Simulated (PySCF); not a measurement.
# C8H11P: NMR shifts in solvents, part 2 of 2

PySCF 2.14.0. Atoms count from 0.

### 5 NMR shieldings: PBE0/pcSseg-1 in water

What the job is given:

```
{"job": {"kind": "nmr", "xc": "PBE0", "basis": "pcSseg-1", "solvent": "water", "pop": false}, "charge": 0, "multiplicity": 1}
C     -2.038959     1.253676     0.449062
P     -1.283878     0.561698    -1.096624
C     -2.060313    -1.111489    -1.089280
C      0.409950     0.210881    -0.467055
C      1.269191     1.308121    -0.297290
C      2.572474     1.134546     0.158390
C      3.053057    -0.146860     0.431389
C      2.218285    -1.246214     0.247921
C      0.906399    -1.069436    -0.194025
H     -1.946014     0.565661     1.304032
H     -1.542973     2.202071     0.702506
H     -3.103276     1.468531     0.267008
H     -1.613816    -1.738190    -1.875618
H     -1.975747    -1.628146    -0.119716
H     -3.127380    -0.990914    -1.330073
H      0.910764     2.315185    -0.533593
H      3.222190     2.003342     0.290444
H      4.079060    -0.286995     0.779789
H      2.587685    -2.254215     0.453264
H      0.269774    -1.947133    -0.323153
```

With the program's defaults for keys left out, this is: GIAO PBE0/pcSseg-1 NMR shielding, non-relativistic, IEF-PCM water.

Output:

```text
coarse grid: 17136 points
cycle   1  E = -652.1730719956  dE =  1.118e+00  |g| = 4.183e-01  |ddm| = 4.276e+00
cycle   2  E = -652.1734184539  dE = -3.465e-04  |g| = 4.289e-01  |ddm| = 8.844e-01
cycle   3  E = -652.2212159900  dE = -4.780e-02  |g| = 2.949e-02  |ddm| = 3.690e-01
cycle   4  E = -652.2213958102  dE = -1.798e-04  |g| = 1.575e-02  |ddm| = 5.571e-02
cycle   5  E = -652.2214593508  dE = -6.354e-05  |g| = 4.722e-03  |ddm| = 2.320e-02
cycle   6  E = -652.2214644697  dE = -5.119e-06  |g| = 1.792e-03  |ddm| = 6.083e-03
final grid: 160688 points
cycle   7  E = -652.2755189231  dE = -3.678e-05  |g| = 9.420e-03  |ddm| = 5.763e-02
cycle   8  E = -652.2755106298  dE =  8.293e-06  |g| = 1.109e-02  |ddm| = 1.912e-02
cycle   9  E = -652.2755421519  dE = -3.152e-05  |g| = 1.275e-03  |ddm| = 1.028e-02
cycle  10  E = -652.2755425801  dE = -4.282e-07  |g| = 2.672e-04  |ddm| = 1.377e-03
cycle  11  E = -652.2755425989  dE = -1.876e-08  |g| = 5.937e-05  |ddm| = 3.176e-04
cycle  12  E = -652.2755425997  dE = -7.767e-10  |g| = 2.843e-05  |ddm| = 1.005e-04
converged SCF energy = -652.2755425997

GIAO shielding tensors (ppm)
atom      isotropic    diamagn.    paramagn.     s11        s22        s33       span
  0 C      164.608     252.802     -88.194    149.294    160.318    184.212     34.918
  1 P      377.622     968.062    -590.440    330.552    362.355    439.958    109.406
  2 C      172.588     254.471     -81.883    163.229    170.671    183.864     20.635
  3 C       34.548     265.148    -230.600    -52.772    -19.375    175.792    228.564
  4 C       45.214     252.122    -206.908    -66.447     33.378    168.710    235.157
  5 C       50.591     253.842    -203.251    -60.823     36.571    176.024    236.846
  6 C       51.084     254.673    -203.589    -58.677     34.634    177.296    235.973
  7 C       49.825     253.504    -203.679    -61.933     35.663    175.745    237.677
  8 C       51.260     252.989    -201.729    -59.519     34.632    178.666    238.185
  9 H       30.169      31.869      -1.700     26.298     28.937     35.272      8.974
 10 H       29.937      31.178      -1.240     24.849     28.427     36.536     11.687
 11 H       29.950      29.431       0.519     25.318     26.695     37.839     12.520
 12 H       29.795      30.831      -1.036     25.352     26.842     37.191     11.839
 13 H       29.781      32.710      -2.929     25.950     27.832     35.562      9.612
 14 H       29.904      29.010       0.894     25.001     27.368     37.344     12.343
 15 H       23.546      32.295      -8.749     19.226     21.920     29.493     10.267
 16 H       23.591      29.357      -5.767     19.947     24.275     26.549      6.602
 17 H       23.671      28.755      -5.084     20.218     24.644     26.151      5.933
 18 H       23.553      30.155      -6.602     19.818     24.072     26.769      6.952
 19 H       23.628      34.520     -10.892     18.464     22.037     30.383     11.920
```

Run time: 39 s. Hardware: 1 thread of Arm Neoverse V1, shared host; peak memory 1.3 GiB.

In short: δ C3 150.9, C4 137.3, C5 135.3, C6 134.4, H16 7.67, H15 7.65 ppm (means over like atoms).

### 6 NMR shieldings: WP04/pcSseg-1 in chloroform

Same as in step 5 but for these lines:

```diff
@@ -1,2 +1,2 @@
-{"job": {"kind": "nmr", "xc": "PBE0", "basis": "pcSseg-1", "solvent": "water", "pop": false}, "charge": 0, "multiplicity": 1}
+{"job": {"kind": "nmr", "xc": "WP04", "basis": "pcSseg-1", "solvent": "chloroform", "pop": false}, "charge": 0, "multiplicity": 1}
 C     -2.038959     1.253676     0.449062
```

Method: GIAO WP04/pcSseg-1 NMR shielding, non-relativistic, IEF-PCM chloroform.

Output:

```text
coarse grid: 17136 points
cycle   1  E = -664.0366860629  dE =  9.259e-01  |g| = 7.367e-01  |ddm| = 4.435e+00
cycle   2  E = -663.9788543480  dE =  5.783e-02  |g| = 8.628e-01  |ddm| = 1.574e+00
cycle   3  E = -664.1806426743  dE = -2.018e-01  |g| = 7.677e-02  |ddm| = 8.290e-01
cycle   4  E = -664.1817532278  dE = -1.111e-03  |g| = 2.868e-02  |ddm| = 1.105e-01
cycle   5  E = -664.1818951286  dE = -1.419e-04  |g| = 1.631e-02  |ddm| = 3.727e-02
cycle   6  E = -664.1819647627  dE = -6.963e-05  |g| = 4.396e-03  |ddm| = 2.014e-02
cycle   7  E = -664.1819701743  dE = -5.412e-06  |g| = 8.046e-04  |ddm| = 5.413e-03
final grid: 160688 points
cycle   8  E = -664.2615127356  dE = -6.660e-05  |g| = 9.102e-03  |ddm| = 7.653e-02
cycle   9  E = -664.2615018326  dE =  1.090e-05  |g| = 1.121e-02  |ddm| = 1.911e-02
cycle  10  E = -664.2615345687  dE = -3.274e-05  |g| = 1.042e-03  |ddm| = 1.032e-02
cycle  11  E = -664.2615347953  dE = -2.266e-07  |g| = 4.539e-04  |ddm| = 1.321e-03
cycle  12  E = -664.2615348482  dE = -5.290e-08  |g| = 1.445e-04  |ddm| = 5.405e-04
cycle  13  E = -664.2615348538  dE = -5.609e-09  |g| = 3.796e-05  |ddm| = 2.013e-04
cycle  14  E = -664.2615348542  dE = -3.204e-10  |g| = 1.410e-05  |ddm| = 4.948e-05
converged SCF energy = -664.2615348542

GIAO shielding tensors (ppm)
atom      isotropic    diamagn.    paramagn.     s11        s22        s33       span
  0 C      151.919     254.016    -102.097    137.043    147.732    170.981     33.937
  1 P      323.365     971.704    -648.339    273.011    323.894    373.191    100.180
  2 C      158.913     255.150     -96.237    150.420    155.617    170.702     20.282
  3 C       21.585     266.299    -244.714    -63.564    -33.222    161.542    225.106
  4 C       33.955     253.891    -219.935    -78.645     24.590    155.920    234.566
  5 C       39.565     254.570    -215.005    -71.450     27.719    162.427    233.877
  6 C       40.066     254.693    -214.628    -69.235     25.970    163.462    232.697
  7 C       38.810     254.675    -215.865    -72.798     27.226    162.002    234.800
  8 C       39.215     255.209    -215.994    -72.283     26.136    163.791    236.074
  9 H       30.452      33.844      -3.391     26.922     29.309     35.125      8.202
 10 H       30.351      32.334      -1.983     25.705     29.116     36.230     10.525
 11 H       30.393      29.237       1.156     26.189     27.540     37.451     11.262
 12 H       30.155      31.561      -1.405     26.116     27.693     36.657     10.541
 13 H       30.113      34.507      -4.395     26.664     28.370     35.304      8.640
 14 H       30.351      28.748       1.604     25.981     28.067     37.007     11.026
 15 H       24.262      33.525      -9.263     20.197     22.485     30.105      9.908
 16 H       24.344      29.585      -5.240     20.878     24.760     27.396      6.518
 17 H       24.408      28.665      -4.257     21.091     25.082     27.051      5.960
 18 H       24.315      30.742      -6.427     20.767     24.570     27.608      6.842
 19 H       24.335      36.507     -12.173     19.408     22.589     31.006     11.598
```

It took 41 s on 1 thread of Arm Neoverse V1, shared host; peak memory 1.3 GiB.

This run: δ C3 151.5, C4 136.5, C5 133.9, C6 133.1, H15 7.25, H16 7.22 ppm (means over like atoms).

### 7 Nuclear shieldings: wB97X-D/pcSseg-1 in chloroform

Same as in step 6 but for these lines:

```diff
@@ -1,2 +1,2 @@
-{"job": {"kind": "nmr", "xc": "WP04", "basis": "pcSseg-1", "solvent": "chloroform", "pop": false}, "charge": 0, "multiplicity": 1}
+{"job": {"kind": "nmr", "xc": "wB97X-D", "basis": "pcSseg-1", "solvent": "chloroform", "pop": false}, "charge": 0, "multiplicity": 1}
 C     -2.038959     1.253676     0.449062
```

With the program's defaults for keys left out, this is: GIAO wB97X-D/pcSseg-1 NMR shielding, non-relativistic, IEF-PCM chloroform.

Output:

```text
coarse grid: 17136 points
cycle   1  E = -652.5791399732  dE =  1.468e+00  |g| = 2.812e-01  |ddm| = 4.217e+00
cycle   2  E = -652.6012197632  dE = -2.208e-02  |g| = 1.448e-01  |ddm| = 6.111e-01
cycle   3  E = -652.6062891794  dE = -5.069e-03  |g| = 4.039e-02  |ddm| = 1.396e-01
cycle   4  E = -652.6067693937  dE = -4.802e-04  |g| = 8.958e-03  |ddm| = 8.156e-02
cycle   5  E = -652.6067915920  dE = -2.220e-05  |g| = 3.813e-03  |ddm| = 1.654e-02
cycle   6  E = -652.6067961563  dE = -4.564e-06  |g| = 9.838e-04  |ddm| = 6.278e-03
final grid: 160688 points
cycle   7  E = -652.6676736620  dE = -1.954e-04  |g| = 3.720e-03  |ddm| = 5.930e-02
cycle   8  E = -652.6676776848  dE = -4.023e-06  |g| = 2.048e-03  |ddm| = 1.126e-02
cycle   9  E = -652.6676786887  dE = -1.004e-06  |g| = 7.104e-04  |ddm| = 3.198e-03
cycle  10  E = -652.6676788227  dE = -1.340e-07  |g| = 3.198e-04  |ddm| = 1.226e-03
cycle  11  E = -652.6676788503  dE = -2.763e-08  |g| = 4.172e-05  |ddm| = 4.178e-04
cycle  12  E = -652.6676788512  dE = -9.068e-10  |g| = 1.491e-05  |ddm| = 1.319e-04
converged SCF energy = -652.6676788512

GIAO shielding tensors (ppm)
atom      isotropic    diamagn.    paramagn.     s11        s22        s33       span
  0 C      164.823     252.873     -88.050    149.942    161.265    183.262     33.320
  1 P      374.644     967.931    -593.287    326.501    360.962    436.469    109.969
  2 C      172.567     254.517     -81.950    164.075    170.649    182.978     18.903
  3 C       34.091     265.621    -231.530    -56.803    -17.935    177.011    233.814
  4 C       44.249     253.140    -208.892    -69.833     33.806    168.774    238.607
  5 C       49.554     254.502    -204.948    -64.177     36.698    176.141    240.318
  6 C       50.122     255.336    -205.215    -61.833     35.002    177.197    239.030
  7 C       49.041     254.154    -205.113    -64.913     36.189    175.846    240.759
  8 C       50.473     254.077    -203.604    -62.527     35.978    177.968    240.495
  9 H       30.336      32.293      -1.956     26.481     29.152     35.377      8.896
 10 H       30.111      31.457      -1.347     25.039     28.644     36.650     11.611
 11 H       30.153      29.534       0.619     25.569     26.923     37.965     12.396
 12 H       29.941      31.018      -1.076     25.548     27.050     37.226     11.678
 13 H       29.963      33.135      -3.172     26.170     28.081     35.637      9.467
 14 H       30.079      29.093       0.986     25.204     27.547     37.485     12.281
 15 H       23.710      32.489      -8.779     19.450     22.030     29.650     10.199
 16 H       23.765      29.351      -5.587     20.183     24.366     26.745      6.562
 17 H       23.844      28.657      -4.813     20.435     24.745     26.352      5.916
 18 H       23.743      30.237      -6.494     20.059     24.196     26.975      6.916
 19 H       23.821      34.958     -11.137     18.736     22.163     30.565     11.829
```

It took 53 s on 1 thread of Arm Neoverse V1, shared host; peak memory 1.3 GiB.

This run: δ C3 151.2, C4 137.9, C5 136.0, C6 135.2, H16 7.61, H15 7.60 ppm (means over like atoms).

### 8 Comparing the runs: NMR shifts

Shifts (ppm) of some atoms, chosen among heavy atoms and hydrogens apart, means over like atoms, with basis size and wall time:

```tsv
run	C3	C4	C5	C6	H16	H17	P1	functions	time
PBE0/pcSseg-1 in chloroform	150.7	136.7	134.8	133.8	7.59	7.49	208.5	215	42 s
PBE0/pcSseg-1 in cyclohexane	150.3	136.1	134.3	133.3	7.52	7.41	207.5	215	39 s
PBE0/pcSseg-1 in water	150.9	137.3	135.3	134.4	7.67	7.57	209.5	215	39 s
WP04/pcSseg-1 in chloroform	151.5	136.5	133.9	133.1	7.22	7.14	201.7	215	41 s
wB97X-D/pcSseg-1 in chloroform	151.2	137.9	136.0	135.2	7.61	7.52	205.5	215	53 s
```

### 9 Results

The summary covers parts 1 to 2.

```
                                                                           quantity                                 value
                                                                        point group                                    C1
                                               rotational constants (main isotopes)                  2.86, 0.92, 0.77 GHz
¹³C shifts against TMS (PBE0/pcSseg-1, chloroform, means over atoms taken as alike)  150.7, 136.7, 134.8, 133.8, 16.9 ppm
 ¹H shifts against TMS (PBE0/pcSseg-1, chloroform, means over atoms taken as alike)            7.59, 7.57, 7.49, 1.27 ppm
                                 ³¹P shifts against PH3 (PBE0/pcSseg-1, chloroform)                             208.5 ppm
                                      range of the shift of P1 (PBE0/pcSseg-1 runs)                    207.5 to 209.5 ppm
```

What this shows: The optimisation took 11 steps and gained 0.163 eV; among the close pairs (by a distance rule), C3–C4 changed most, from 1.364 to 1.404 Å. NICS(1)zz of -28 ppm above the planar ring from C3 marks a diatropic (aromatic) ring current. At one level, PBE0/pcSseg-1: Across the 3 runs the shift of P1 moves most, between 207.5 (PBE0/pcSseg-1 in cyclohexane) and 209.5 ppm (PBE0/pcSseg-1 in water). Most of that comes from the computed reference, not from the atom's own shielding.
